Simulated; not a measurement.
# TlAt (CsCl type): a single-point run

Aim: a sound single-point run of TlAt (CsCl type). The structure is shown as the input types it.

Program: an electronic-structure code. Level of theory: Kohn-Sham DFT, with the functional, basis and potentials that each input names. These are calculated values, not measurements.

### 1 The system as given

The structure is cubic, space group Pm-3m (No. 221). The conventional cell has a = 4.362 Å, b = 4.362 Å, c = 4.362 Å, α = 90.00°, β = 90.00°, γ = 90.00°. Tl (site symmetry m-3m) has 8 At at 3.78 Å as nearest neighbours. At (site symmetry m-3m) has 8 Tl at 3.78 Å as nearest neighbours.

Structure file:

```xyz
2
Lattice="4.3619 0.0000 0.0000 0.0000 4.3619 0.0000 0.0000 0.0000 4.3619" Properties=species:S:1:pos:R:3 pbc="T T T"
Tl    0.0000    0.0000    0.0000
At    2.1809    2.1809    2.1809
```

### 2 Input and run

Contents of input.yaml:

```yaml
crystal:
  lattice:
    - [4.3618923389, 0.0, 0.0]
    - [0.0, 4.3618923389, 0.0]
    - [0.0, 0.0, 4.3618923389]
  atoms:
    - { symbol: Tl, position: [0.0, 0.0, 0.0] }
    - { symbol: At, position: [0.5, 0.5, 0.5] }
basis:
  ecutwfc: 600
  ecutrho_ratio: 5
kpoints:
  mp_grid: { grid: [6, 6, 6] }
hamiltonian:
  xc: pbe
  hubbard: { sites: [{ species: Tl, l: p, u_eff: -5.0 }] }
scf:
  occupations: { method: gaussian, width: 0.05 }
  max_iter: 75
output:
  forces: true
  stress: true
```

Started as:

```
dft run input.yaml --threads 2 --pin off --max-ram 3072MiB --backend cpu --events-out ev --progress --plain --runs-dir out
```

The log of the run (excerpt; [...] marks lines left out):

```text
Warning: basis.ecutwfc = 600 eV is below the records' recommended 620 eV, and the density's cutoff is lower with it unless basis.ecutrho_ratio is high enough to keep the records' density cutoff: compare with a run at a higher cutoff
Warning: RAYON_NUM_THREADS=2 ignored (pool sized by the plan → 2); use --threads N
Tl: projections on atomic orbitals take those of the free atom [Xe 4f14] 5d10 6s2 6p1, of charge +0.00 (hamiltonian.pseudopotentials.projection_atoms); the dataset's partial waves leave at most 3.0e-5 of an orbital's norm unspanned inside its sphere
At: projections on atomic orbitals take those of the free atom [Kr 4d10 4f14] 5s2 5p6 5d10 6s2 6p5, of charge +0.00 (hamiltonian.pseudopotentials.projection_atoms); the dataset's partial waves leave at most 7.8e-6 of an orbital's norm unspanned inside its sphere
[...]
Pseudopotentials: kind: paw
Pseudopotential: Tl, paw, valence charge 13, recommended cutoff 420 eV (normal), Tl.paw
Pseudopotential: At, paw, valence charge 25, recommended cutoff 620 eV (normal), At.paw
Functional definition: PBE
[...]
Crystal: 2 atoms, lattice volume = 82.990 Å³
Basis set: ecut = 600 eV, 2777 PW (Γ), exchange–correlation on 80×80×80 points (8 copies of the dense FFT grid, shifted against one another)
Bands: 23, of which v1, the nominal top of the filled ones, is band 19 counted from 1 (18 counted from 0)
Symmetry: 48 space group operations
Space group: Pm-3m (ITA 221), of the structure as read, at distance tolerance 4.4e-5 Å
k-points: 20 of 216
[...]
SCF iter   1: F=—  HF=-29203.075827 eV  |F-HF|=—  |Δ(HF+E_count)|=         —  Δρ=3.74e-2  dr2=3.72e0  ethr=3.10e-3  ⟨swp⟩=5.8  Hψ=2035  notcnv=0
[...]
SCF iter   8: F=-29202.113596 eV  HF=-29202.113596 eV  |F-HF|=3.68e-9  |Δ(HF+E_count)|=   1.37e-7  Δρ=3.16e-6  dr2=7.62e-9  ethr=2.63e-10  ⟨swp⟩=5.0  Hψ=1664  notcnv=0
[...]
SCF converged after 8 iterations
Free energy (F): -29202.113596 eV
[...]
E sigma→0 (E₀):  -29202.113596 eV
Fermi energy:    6.588849 eV
[...]
--- Forces (eV/Å), atoms counted from 1 ---
  atom   1  Tl    -0.00000000     0.00000000     0.00000000
  atom   2  At     0.00000000    -0.00000000     0.00000000
[...]
--- Stress (GPa, compression-positive) ---
       -2.416917       0.000000       0.000000
       -0.000000      -2.416917       0.000000
        0.000000       0.000000      -2.416917
  P = ⅓ Tr σ = -2.4169 GPa (-24.169 kbar)
Occupation matrices written to <dir>
```

It took 2.4 s on 2 threads of Arm Neoverse V2, shared host; peak memory 0.44 GiB.

### 3 Can this be trusted?

The run converged and reported no error, with warnings (cutoff below recommended). Its log warns: «basis.ecutwfc = 600 eV is below the records' recommended 620 eV ...»

The suspect setting: hamiltonian.hubbard.sites is [{species: Tl, l: p, u_eff: -5.0}]. A U of this value distorts the shell's occupations and the levels near the Fermi energy.

The test: delete hamiltonian.hubbard.sites.

### 4 Second run, to compare

Other changes include scf.max_iter, output requests.

Changes to input.yaml since step 2:

```diff
@@ -15,6 +15,4 @@
   xc: pbe
-  hubbard: { sites: [{ species: Tl, l: p, u_eff: -5.0 }] }
 scf:
   occupations: { method: gaussian, width: 0.05 }
-  max_iter: 75
 output:
@@ -22 +20,2 @@
   stress: true
+  eigenvalues: true
```

Started as:

```
dft run input.yaml --threads 2 --pin off --max-ram 3072MiB --backend cpu --events-out ev --progress --plain --runs-dir out
```

The main lines of its log:

```text
[...]
Basis set: ecut = 600 eV, 2777 PW (Γ), exchange–correlation on 80×80×80 points (8 copies of the dense FFT grid, shifted against one another)
[...]
k-points: 20 of 216
[...]
SCF iter   1: F=—  HF=-29200.145888 eV  |F-HF|=—  |Δ(HF+E_count)|=         —  Δρ=2.41e-2  dr2=8.52e-1  ethr=3.10e-3  ⟨swp⟩=5.5  Hψ=2045  notcnv=0
preconditioner: auto → Resta (q_TF=auto, 2.395 Å⁻¹)  ε∞=3.1  [insulator: Δε(μ)=0.797 eV  Ē_g=12.520 eV  σ=0.050 eV  W_gap=1.00  n_scr=18 (ndim 8)  ℏωp=18.2 eV  f_vac=0.000  D(μ)=0.00/eV (n_scr^D=0)  ε∞_Penn≈3.1]
SCF iter   2: F=—  HF=-29199.850990 eV  |F-HF|=—  |Δ(HF+E_count)|=   2.95e-1  Δρ=7.56e-3  dr2=6.78e-2  ethr=2.24e-3  ⟨swp⟩=4.0  Hψ=1056  notcnv=0
[...]
SCF iter   6: F=—  HF=-29199.833578 eV  |F-HF|=—  |Δ(HF+E_count)|=   1.59e-5  Δρ=2.87e-5  dr2=5.84e-7  ethr=2.37e-8  ⟨swp⟩=3.0  Hψ=879  notcnv=0
SCF iter   7: F=-29199.833579 eV  HF=-29199.833579 eV  |F-HF|=2.02e-8  |Δ(HF+E_count)|=   1.13e-6  Δρ=3.90e-6  dr2=1.23e-8  ethr=2.63e-10  ⟨swp⟩=7.3  Hψ=2095  notcnv=0
[...]
SCF converged after 7 iterations
Free energy (F): -29199.833579 eV
[...]
E sigma→0 (E₀):  -29199.833579 eV
Fermi energy:    7.370778 eV
[...]
  P = ⅓ Tr σ = 0.0009 GPa (0.009 kbar)
[...]
```

It took 1.7 s on 2 threads of Arm Neoverse V2, shared host; peak memory 0.39 GiB.

```tsv
run	ending	energy change	pressure (GPa)	gap (eV)	force (eV/Å)	cycles	time
first try	converged	-1.14 eV/atom (U changed: no physical gain or loss)	-2.4	0.47	0.00	8	2.4 s
second try	converged	0	0.0	1.36	0.00	7	1.7 s
```

### 5 Results

| quantity | value |
| --- | --- |
| first try | converged, 8 SCF cycles |
| fault in the input | unphysical U |
| second try | converged, 7 SCF cycles |
| energy (zero set by the potentials) | -29199.8336 eV |
| pressure | 0.00 GPa |
| gap on the mesh | 1.36 eV |
| largest force | 0.000 eV/Å |

Both runs converge, but their results differ; on mending, the pressure goes from -2.4 to 0.0 GPa, the gap on the mesh goes from 0.47 to 1.36 eV. Only the second answers the question as it was meant. The gap of the reference lacks spin-orbit coupling, though the cell holds Tl and At.
